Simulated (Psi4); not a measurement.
**CHBFO+ (SMILES [O+]#CBF): a chain of runs**

Aim: a structure relaxation (singlet CHBFO+, B97-3c/def2-mTZVP), then the energy (doublet [CHBFO]2+, UB97-3c/def2-mTZVP), then a geometry optimisation (doublet [CHBFO]2+, UB97-3c/def2-mTZVP) of CHBFO. 

Program for the calculation: Psi4 1.11.

## (1) The molecule

CHBFO+: 5 atoms, total charge +1, spin state singlet. As SMILES, `[O+]#CBF`. Geometry: relaxed at GFN2-xTB. The run starts from this shape.

Bond lengths: O1–C2 1.103 Å, C2–B3 1.597 Å, B3–F4 1.267 Å, B3–H5 1.177 Å. Angles: O1–C2–B3 170.6°, C2–B3–F4 119.5°, C2–B3–H5 115.9°, F4–B3–H5 124.6°.

## (2) A structure relaxation at B97-3c/def2-mTZVP (density fitting) (run 1)

Contents of job.dat:

```
memory 1600 MB

molecule {
  1 1
  O      0.493970    -1.218080     1.588380
  C      0.146750    -0.620160     0.729320
  B     -0.132910     0.380610    -0.483230
  F     -1.214410     0.281190    -1.136490
  H      0.706590     1.176430    -0.697970
  units angstrom
}


e_tot, wfn = optimize('b97-3c', return_wfn=True)
```

On the command line:

```console
psi4 -i job.dat -o job.out -n 1
```

job.out:

```text
[...]
  Running in c1 symmetry.
[...]
  Nuclear repulsion =   88.964122946077723
[...]
  Multiplicity = 1
[...]
  Nalpha       = 14
  Nbeta        = 14
[...]
    Number of basis functions: 84
[...]
   @DF-RKS iter   1:  -238.15330271771094   -1.36551e-01   5.62615e-03 DIIS/ADIIS
[...]
   @DF-RKS iter   5:  -238.23033762677068   -1.36424e-12   6.94409e-09 DIIS
[...]
    Orbital Energies [Eh]
    ---------------------
    Doubly Occupied:
       1A    -24.540909     2A    -19.161745     3A    -10.337896
       4A     -6.902966     5A     -1.415956     6A     -1.388780
       7A     -0.855936     8A     -0.775296     9A     -0.741701
      10A     -0.730896    11A     -0.730638    12A     -0.688771
      13A     -0.684606    14A     -0.597046
[...]
  @DF-RKS Final Energy:  -238.23033762677068
   => Energetics <=
    Nuclear Repulsion Energy =             87.3002850621849689
    One-Electron Energy =                -491.8249713699187851
    Two-Electron Energy =                 194.6573457979921500
    DFT Exchange-Correlation Energy =     -28.3433912732897078
    Empirical Dispersion Energy =          -0.0196058437393133
    VV10 Nonlocal Energy =                  0.0000000000000000
    Total Energy =                       -238.2303376267706767
[...]
 Multipole Moments:
 ------------------------------------------------------------------------------------
     Multipole            Electronic (a.u.)      Nuclear  (a.u.)        Total (a.u.)
 ------------------------------------------------------------------------------------
 L = 1.  Multiply by 2.5417464519 to convert [e a0] to [Debye]
 Dipole X            :         -1.0155714            1.7456767            0.7301053
 Dipole Y            :          0.0475162            0.2167951            0.2643113
 Dipole Z            :         -0.7605575            1.0010418            0.2404844
 Magnitude           :                                                    0.8128634
[...]
  -Total Gradient:
     Atom            X                  Y                   Z
    ------   -----------------  -----------------  -----------------
       1       -0.000043481277     0.000012504337    -0.000022553716
       2        0.000023247420     0.000019265017    -0.000040206983
       3        0.000082185707     0.000083855987    -0.000000085835
       4        0.000103795666     0.000119510103    -0.000054385999
       5        0.000124326387     0.000045876769     0.000033197590
[...]
    Final optimized geometry and variables:
    Molecular point group: c1
    Full point group: C1
    Geometry (in Angstrom), charge = 1, multiplicity = 1:
    O            0.705979088291    -0.981259311866     1.498983430472
    C            0.428985794940    -0.328885621411     0.636573937531
    B            0.127680309371     0.737281355621    -0.665073215875
    F           -0.991853256710     0.526210533363    -1.233204891931
    H            0.990302605420     1.515809668798    -0.857372430531
    Psi4 run time: 0:00:35.02
[...]
```

On the terminal:

```text
Optimizer: Optimization complete!
```

It took 36 s on 1 thread of Intel Xeon 6975P-C (Granite Rapids), shared host; peak memory 0.5 GiB.

Steps, from the record of the run:

```tsv
step	energy from the first frame kept (eV)	largest force (eV/Å)
0	0.0000	1.8606
1	-0.0747	0.9393
2	0.3870	3.1155
3	0.0503	1.7533
4	-0.0960	1.0441
5	-0.1050	0.2013
6	-0.1059	0.0758
7	-0.1063	0.0457
8	-0.1067	0.0265
9	-0.1068	0.0361
10	-0.1068	0.0162
11	-0.1068	0.0085
12	-0.1068	0.0086
```

After the run. Bond lengths: O1–C2 1.116 Å, C2–B3 1.709 Å, B3–F4 1.273 Å, B3–H5 1.178 Å. Angles: O1–C2–B3 175.3°, C2–B3–F4 113.0°, C2–B3–H5 114.0°, F4–B3–H5 132.9°.

## (3) Doublet [CHBFO]2+: the energy at UB97-3c/def2-mTZVP (density fitting) (run 2)

Contents of input.dat:

```
memory 1600 mb

molecule geom {
  2 2
  O      0.466005    -1.255905     1.609860
  C      0.189012    -0.603531     0.747451
  B     -0.112294     0.462636    -0.554196
  F     -1.231827     0.251565    -1.122328
  H      0.750329     1.241164    -0.746496
}

set {
  reference uks
}

energy_value = energy("b97-3c")
```

On the command line:

```console
psi4 -i input.dat -o output.dat -n 1
```

output.dat:

```text
[...]
  Running in c1 symmetry.
[...]
  Nuclear repulsion =   87.300295957352930
[...]
  Multiplicity = 2
[...]
  Nalpha       = 14
  Nbeta        = 13
[...]
    Number of basis functions: 84
[...]
   @DF-UKS iter   1:  -237.41820170383522    5.24990e-01   4.68392e-03 DIIS/ADIIS
[...]
   @DF-UKS iter  11:  -237.47639359845851   -8.67181e-08   6.71597e-07 DIIS
[...]
   @S^2 Observed:                7.537937470E-01
[...]
    Orbital Energies [Eh]
    ---------------------
    Alpha Occupied:
       1A    -24.921648     2A    -19.431415     3A    -10.628747
       4A     -7.262218     5A     -1.774907     6A     -1.644198
       7A     -1.167320     8A     -1.094350     9A     -1.066290
      10A     -1.023964    11A     -1.021132    12A     -0.978149
      13A     -0.975412    14A     -0.962713
    Alpha Virtual:
      15A     -0.697293    16A     -0.643837    17A     -0.561697
      18A     -0.503623    19A     -0.425249    20A     -0.357331
      21A     -0.331850    22A     -0.270600    23A     -0.263867
      24A     -0.200182    25A     -0.192977    26A     -0.184812
[...]
  @DF-UKS Final Energy:  -237.47639359845851
   => Energetics <=
    Nuclear Repulsion Energy =             87.3002959573529296
    One-Electron Energy =                -482.9403108855494793
    Two-Electron Energy =                 186.0912539672169999
    DFT Exchange-Correlation Energy =     -27.9080267836126161
    Empirical Dispersion Energy =          -0.0196058538663418
    VV10 Nonlocal Energy =                  0.0000000000000000
    Total Energy =                       -237.4763935984585146
[...]
 Multipole Moments:
 ------------------------------------------------------------------------------------
     Multipole            Electronic (a.u.)      Nuclear  (a.u.)        Total (a.u.)
 ------------------------------------------------------------------------------------
 L = 1.  Multiply by 2.5417464519 to convert [e a0] to [Debye]
 Dipole X            :         -0.6695919            1.7456772            1.0760853
 Dipole Y            :          1.0368796            0.2167948            1.2536744
 Dipole Z            :         -1.5306452            1.0010411           -0.5296041
 Magnitude           :                                                    1.7349754
[...]
```

Wall time 6.9 s (1 thread of Intel Xeon 6975P-C (Granite Rapids), shared host); peak memory 0.44 GiB.

## (4) Doublet [CHBFO]2+: a structure relaxation at UB97-3c/def2-mTZVP (density fitting) (run 3)

Contents of input.inp:

```
memory 1600 MB

molecule {
  2 2
  O      0.466005    -1.255905     1.609860
  C      0.189012    -0.603531     0.747451
  B     -0.112294     0.462636    -0.554196
  F     -1.231827     0.251565    -1.122328
  H      0.750329     1.241164    -0.746496
  units angstrom
  symmetry c1
}

set reference uks

result, w = opt("b97-3c", return_wfn=True)
print_variables()
```

On the command line:

```console
psi4 -n 1 input.inp input.out
```

input.out:

```text
Psi4 1.11 release

gradient() will perform analytic gradient computation.

   => Loading Basis Set <=

    Name: DEF2-MTZVP
    Role: ORBITAL
    Keyword: BASIS

   => B973C: Empirical Dispersion <=

        s6 =       1.000000
        s8 =       1.500000
        a1 =       0.370000
        a2 =       4.100000
        s9 =       1.000000

         ---------------------------------------------------------
                                   SCF
                              UKS Reference
                        1 Threads,   1525 MiB Core
         ---------------------------------------------------------

  ==> Geometry <==

    Molecular point group: c1
    Full point group: C1

    Geometry (in Angstrom), charge = 2, multiplicity = 2:

[... 147 lines left out ...]
   @DF-UKS iter  13:  -237.47639360448073   -3.76730e-10   9.71452e-08 DIIS
[... 639 lines left out ...]
   @DF-UKS iter   9:  -237.49563339636782   -1.80917e-08   5.29169e-07 DIIS
[... 541 lines left out ...]
   @DF-UKS iter   5:  -237.49989567182320   -5.57088e-05   7.05649e-05 DIIS
[... 552 lines left out ...]
   @DF-UKS iter   2:  -237.23077731021655    2.01187e-01   8.88376e-03 ADIIS/DIIS
[... 515 lines left out ...]
    Weights Tolerance      =       1.00E-15
[... 552 lines left out ...]
    Weights Tolerance      =       1.00E-15
[... 541 lines left out ...]
   @DF-UKS iter   3:  -237.49626201784218   -1.12151e-07   6.91805e-07 DIIS
[... 532 lines left out ...]
   @S   Expected:                5.000000000E-01
[... 534 lines left out ...]
    VV10 Nonlocal Energy =                  0.0000000000000000
[... 678 lines left out ...]
	  Convergence Criteria     1.00e-06 *    3.00e-04 *             o    1.20e-03 *             o
[... 17 lines left out ...]
    Geometry (in Angstrom), charge = 2, multiplicity = 2:

    O            0.822606659068    -0.986854154277     1.598608375762
    C            0.402040374046    -0.448611743263     0.718370140351
    B           -0.041648760753     0.561033523972    -0.595886250941
    F           -0.980030244168     0.698341769191    -1.401893356443
    H            1.087019883908     1.710635223957    -0.988283937696

PsiException: Could not converge geometry optimization in 50 iterations.

psi4.driver.p4util.exceptions.OptimizationConvergenceError: Could not converge geometry optimization in 50 iterations.

Printing out the relevant lines from the Psithon --> Python processed input file:
      units angstrom
      symmetry c1
    """)
    core.IO.set_default_namespace("")
    core.set_global_option("REFERENCE", "uks")
--> result, w = opt("b97-3c", return_wfn=True)
    print_variables()

!-------------------------------------------------------------!
!                                                             !
!  Could not converge geometry optimization in 50 iterations. !
!                                                             !
!-------------------------------------------------------------!

    Psi4 run time: 0:03:17.34

[set-up sections that repeat, and orbital energies of the middle runs, are left out above]
```

Wall time 3.3 min (1 thread of Intel Xeon 6975P-C (Granite Rapids), shared host); peak memory 0.5 GiB.

The iterations ended before the threshold was met.

## (5) Results

```
                                                    quantity                      value
           run 1, B97-3c/def2-mTZVP: total energy at the end              -238.23034 Eh
                       run 1, B97-3c/def2-mTZVP: HOMO energy                  -16.25 eV
                       run 1, B97-3c/def2-mTZVP: LUMO energy                  -11.27 eV
                     run 1, B97-3c/def2-mTZVP: HOMO–LUMO gap                    4.97 eV
                      doublet [CHBFO]2+, run 2: total energy              -237.47639 Eh
doublet [CHBFO]2+, run 2: HOMO energy (highest over α and β)                  -26.20 eV
 doublet [CHBFO]2+, run 2: LUMO energy (lowest over α and β)                  -24.73 eV
                              doublet [CHBFO]2+, run 2: ⟨S²⟩                      0.754
                                    doublet [CHBFO]2+, run 3  no result (not converged)
```

**Reading.** The optimisation (run 1, B97-3c/def2-mTZVP) took 13 steps and changed the energy by -0.107 eV. 1 of the 3 runs did not end normally.
